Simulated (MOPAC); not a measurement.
# HfHICl2O (SMILES [OH][Hf]([Cl])([Cl])[I]): PM7

Aim: the adiabatic ionisation energy of HfHICl2O at PM7, from 2 runs. 

The results are computed with MOPAC 23.2.5.

1 further run of the same task is left out (set aside as unsound or not needed).

### 1 Starting point

HfHICl2O: 6 atoms, total charge 0, spin state singlet. SMILES: `[OH][Hf]([Cl])([Cl])[I]`. All atoms were displaced at random from a relaxed shape. The run starts from this shape.

Bond lengths: O1–Hf2 1.870 Å, Hf2–Cl3 2.345 Å, Hf2–Cl4 2.322 Å, Hf2–I5 2.711 Å, O1–H6 0.957 Å. Angles: O1–Hf2–Cl3 109.2°, O1–Hf2–Cl4 109.6°, O1–Hf2–I5 108.8°, Cl3–Hf2–Cl4 109.6°, Cl3–Hf2–I5 109.4°, Cl4–Hf2–I5 110.2°, Hf2–O1–H6 177.9°.

### 2 A geometry optimisation at PM7

Contents of run.mop:

```
PM7 CYCLES=300 EF GNORM=0.02 BONDS DISP PRECISE AUX(PRECISION=9) THREADS=1
optimise of Cl2HHfIO

O     -0.306967     0.189970     1.434237
Hf     0.073463    -0.132815    -0.368326
Cl     2.111310    -1.281151    -0.530812
Cl    -1.620792    -1.415367    -1.305540
I      0.272519     2.243221    -1.658224
H     -0.472046     0.339110     2.364758
```

Started as:

```
$ mopac run.mop
```

run.out:

```text
MOPAC v23.2.5
PM7 CALCULATION RESULTS
[...]
 *  GNORM      - EXIT WHEN GRADIENT NORM DROPS BELOW 0.020
[...]
           Empirical Formula: H O Hf Cl2 I  =     6 atoms
      MOLECULAR POINT GROUP   :   Cs
[...]
 CYCLE:     1 TIME:   0.785 TIME LEFT:  2.00D  GRAD.:   195.391 HEAT: -182.0012
[...]
 CYCLE:    59 TIME:   0.008 TIME LEFT:  2.00D  GRAD.:     0.009 HEAT: -208.8095
[...]
     SCF FIELD WAS ACHIEVED
[...]
                              SUM =       -208.80945 KCAL/MOL = FINAL HEAT OF FORMATION
          TOTAL ENERGY            =      -1170.46796 EV
          ELECTRONIC ENERGY       =      -3001.96006 EV
          CORE-CORE REPULSION     =       1831.49210 EV
          COSMO AREA              =        157.80 SQUARE ANGSTROMS
          COSMO VOLUME            =        157.02 CUBIC ANGSTROMS
          GRADIENT NORM           =          0.00922          =       0.00376 PER ATOM
          IONIZATION POTENTIAL    =          9.427199 EV
          HOMO LUMO ENERGIES (EV) =         -9.427 -1.123
          NO. OF FILLED LEVELS    =         16
          MOLECULAR WEIGHT        =        393.3078         POINT GROUP:  C1
[...]
                             CARTESIAN COORDINATES
   1    O       -0.435506738     0.150353267     1.470436963
   2   Hf        0.067628957    -0.204017029    -0.283462273
   3   Cl        1.950226992    -1.135050864    -0.603504924
   4   Cl       -1.450500351    -1.242372024    -1.336501731
   5    I        0.283663525     2.184469118    -1.715288520
   6    H       -0.061946161     0.211219830     2.346280615
           Empirical Formula: H O Hf Cl2 I  =     6 atoms
      MOLECULAR POINT GROUP   :   C1
[...]
              NET ATOMIC CHARGES AND DIPOLE CONTRIBUTIONS
  ATOM NO.   TYPE          CHARGE      No. of ELECS.   s-Pop       p-Pop       d-Pop
    1          O          -0.625411        6.6254     1.71188     4.91353
    2         Hf           0.499548        3.5005     0.85779     0.16880     2.47386
    3         Cl          -0.063341        7.0633     1.96321     5.09558     0.00456
    4         Cl          -0.031506        7.0315     1.96231     5.06436     0.00484
    5          I          -0.203643        7.2036     1.92209     5.27854     0.00302
    6          H           0.424352        0.5756     0.57565
 DIPOLE           X         Y         Z       TOTAL
 POINT-CHG.     0.693    -2.114     1.749     2.830
 HYBRID        -0.017     0.231     0.865     0.895
 SUM            0.676    -1.883     2.613     3.291
[...]
 * JOB ENDED NORMALLY *
[...]
```

Run time: 28 s. Hardware: 1 thread of Arm Neoverse V1, shared host.

Steps, from the record of the run:

```tsv
step	energy from the first frame kept (eV)	largest force (eV/Å)
0	0.0000	5.7204
3	-1.0412	1.4322
6	-1.1226	0.4191
9	-1.1509	0.0611
12	-1.1523	0.0899
15	-1.1528	0.0070
18	-1.1530	0.0284
21	-1.1532	0.0177
24	-1.1534	0.0221
27	-1.1539	0.0400
30	-1.1542	0.0223
33	-1.1547	0.0511
36	-1.1582	0.2200
39	-1.1602	0.0392
42	-1.1613	0.1298
45	-1.1623	0.0151
48	-1.1624	0.0218
51	-1.1625	0.0074
54	-1.1625	0.0029
57	-1.1625	0.0007
58	-1.1625	0.0002
```

After the run. Bond lengths: O1–Hf2 1.859 Å, Hf2–Cl3 2.124 Å, Hf2–Cl4 2.119 Å, Hf2–I5 2.793 Å, O1–H6 0.954 Å. Angles: O1–Hf2–Cl3 117.7°, O1–Hf2–Cl4 111.6°, O1–Hf2–I5 110.0°, Cl3–Hf2–Cl4 110.2°, Cl3–Hf2–I5 103.2°, Cl4–Hf2–I5 102.7°, Hf2–O1–H6 140.6°.

### 3 The doublet cation: a geometry optimisation at PM7

Contents of calc.mop:

```
PM7 CHARGE=1 CYCLES=300 DISP GNORM=0.05 UHF AUX(PRECISION=6) T=10M THREADS=1
Cl2HHfIO

O -0.435507 1 0.150353 1 1.470437 1
Hf 0.067629 1 -0.204017 1 -0.283462 1
Cl 1.950227 1 -1.135051 1 -0.603505 1
Cl -1.450500 1 -1.242372 1 -1.336502 1
I 0.283664 1 2.184469 1 -1.715289 1
H -0.061946 1 0.211220 1 2.346281 1
```

Started as:

```
$ mopac calc.mop
```

calc.out:

```text
MOPAC v23.2.5
PM7 CALCULATION RESULTS
[...]
 *  GNORM      - EXIT WHEN GRADIENT NORM DROPS BELOW 0.050
[...]
           Empirical Formula: H O Hf Cl2 I  =     6 atoms
      MOLECULAR POINT GROUP   :   C1
[...]
 CYCLE:     1 TIME:   0.062 TIME LEFT: 10.00M  GRAD.:    67.852 HEAT:  3.157501
[...]
 CYCLE:    56 TIME:   0.008 TIME LEFT:  9.99M  GRAD.:     0.048 HEAT: 0.5978431
[...]
     SCF FIELD WAS ACHIEVED
[...]
                              SUM =          0.59784 KCAL/MOL = FINAL HEAT OF FORMATION
          TOTAL ENERGY            =      -1161.38535 EV
          ELECTRONIC ENERGY       =      -2990.89744 EV
          CORE-CORE REPULSION     =       1829.51209 EV
          COSMO AREA              =        158.27 SQUARE ANGSTROMS
          COSMO VOLUME            =        157.05 CUBIC ANGSTROMS
          GRADIENT NORM           =          0.04774          =       0.01949 PER ATOM
          IONIZATION POTENTIAL    =         14.312781 EV
          ALPHA SOMO LUMO (EV)    =        -14.313 -5.676
          BETA  SOMO LUMO (EV)    =        -14.395 -8.718
          NO. OF ALPHA ELECTRONS  =         16
          NO. OF BETA  ELECTRONS  =         15
          MOLECULAR WEIGHT        =        393.3078         POINT GROUP:  Cs
[...]
                             CARTESIAN COORDINATES
   1    O       -0.335784195     0.148242099     1.471994763
   2   Hf        0.073149531    -0.195205390    -0.284945994
   3   Cl        1.900869983    -1.190562571    -0.587605179
   4   Cl       -1.416609621    -1.301205647    -1.274877799
   5    I        0.284184624     2.263279470    -1.759200260
   6    H       -0.446839599    -0.103793715     2.392764862
           Empirical Formula: H O Hf Cl2 I  =     6 atoms
      MOLECULAR POINT GROUP   :   Cs
[...]
              NET ATOMIC CHARGES AND DIPOLE CONTRIBUTIONS
  ATOM NO.   TYPE          CHARGE      No. of ELECS.   s-Pop       p-Pop       d-Pop
    1          O          -0.596360        6.5964     1.68867     4.90769
    2         Hf           0.395688        3.6043     0.89141     0.16855     2.54435
    3         Cl           0.074941        6.9251     1.96200     4.95829     0.00477
    4         Cl           0.076358        6.9236     1.96192     4.95684     0.00488
    5          I           0.585065        6.4149     1.94317     4.46848     0.00329
    6          H           0.464309        0.5357     0.53569
 DIPOLE           X         Y         Z       TOTAL
 POINT-CHG.     0.329     2.396    -1.208     2.704
 HYBRID        -0.150     0.571     0.791     0.987
 SUM            0.179     2.968    -0.417     3.002
[...]
                    (S**2)  =    0.752106
[...]
 * JOB ENDED NORMALLY *
[...]
```

It took 0.71 s on 1 thread of Arm Neoverse V1, shared host.

Steps, from the record of the run:

```tsv
step	energy from the first frame kept (eV)	largest force (eV/Å)
0	0.0000	2.0797
3	-0.0797	0.1797
6	-0.0895	0.1685
9	-0.0960	0.0905
12	-0.1027	0.0681
15	-0.1060	0.1593
18	-0.1086	0.0240
21	-0.1090	0.0219
24	-0.1095	0.0464
27	-0.1102	0.0218
30	-0.1105	0.0304
33	-0.1107	0.0138
36	-0.1105	0.0941
39	-0.1109	0.0094
42	-0.1110	0.0145
45	-0.1110	0.0119
48	-0.1110	0.0022
51	-0.1110	0.0036
54	-0.1110	0.0016
55	-0.1110	0.0015
```

After the run. Bond lengths: O1–Hf2 1.836 Å, Hf2–Cl3 2.103 Å, Hf2–Cl4 2.103 Å, Hf2–I5 2.874 Å, O1–H6 0.961 Å. Angles: O1–Hf2–Cl3 114.8°, O1–Hf2–Cl4 113.0°, O1–Hf2–I5 110.3°, Cl3–Hf2–Cl4 107.4°, Cl3–Hf2–I5 105.5°, Cl4–Hf2–I5 105.1°, Hf2–O1–H6 153.3°.

### 4 Summary of results

At PM7:

| quantity | value |
| --- | --- |
| run 1, PM7: total energy at the end | -43.01390 Eh |
| run 1, PM7: dipole moment | 3.29 D |
| run 1, PM7: HOMO energy | -9.43 eV |
| run 1, PM7: LUMO energy | -1.12 eV |
| run 1, PM7: HOMO–LUMO gap | 8.30 eV |
| run 1, PM7: dispersion energy | -3.17 kJ/mol |
| run 1, PM7: heat of formation | -208.8 kcal/mol |
| doublet cation: total energy at the end | -42.68012 Eh |
| doublet cation: HOMO energy (over α and β) | -14.31 eV |
| doublet cation: LUMO energy (over α and β) | -8.72 eV |
| doublet cation: dispersion energy | -3.35 kJ/mol |
| doublet cation: heat of formation | 0.6 kcal/mol |
| doublet cation: ⟨S²⟩ | 0.752 |
| adiabatic ionisation energy (to the doublet cation, no zero-point term) | 9.081 eV |

**Reading.** The adiabatic ionisation energy (to the doublet cation, no zero-point term) is 9.08 eV (209 kcal/mol). The optimisation (run 1, PM7) took 58 steps and changed the energy by -1.163 eV. The optimisation (doublet cation) took 55 steps and changed the energy by -0.111 eV.
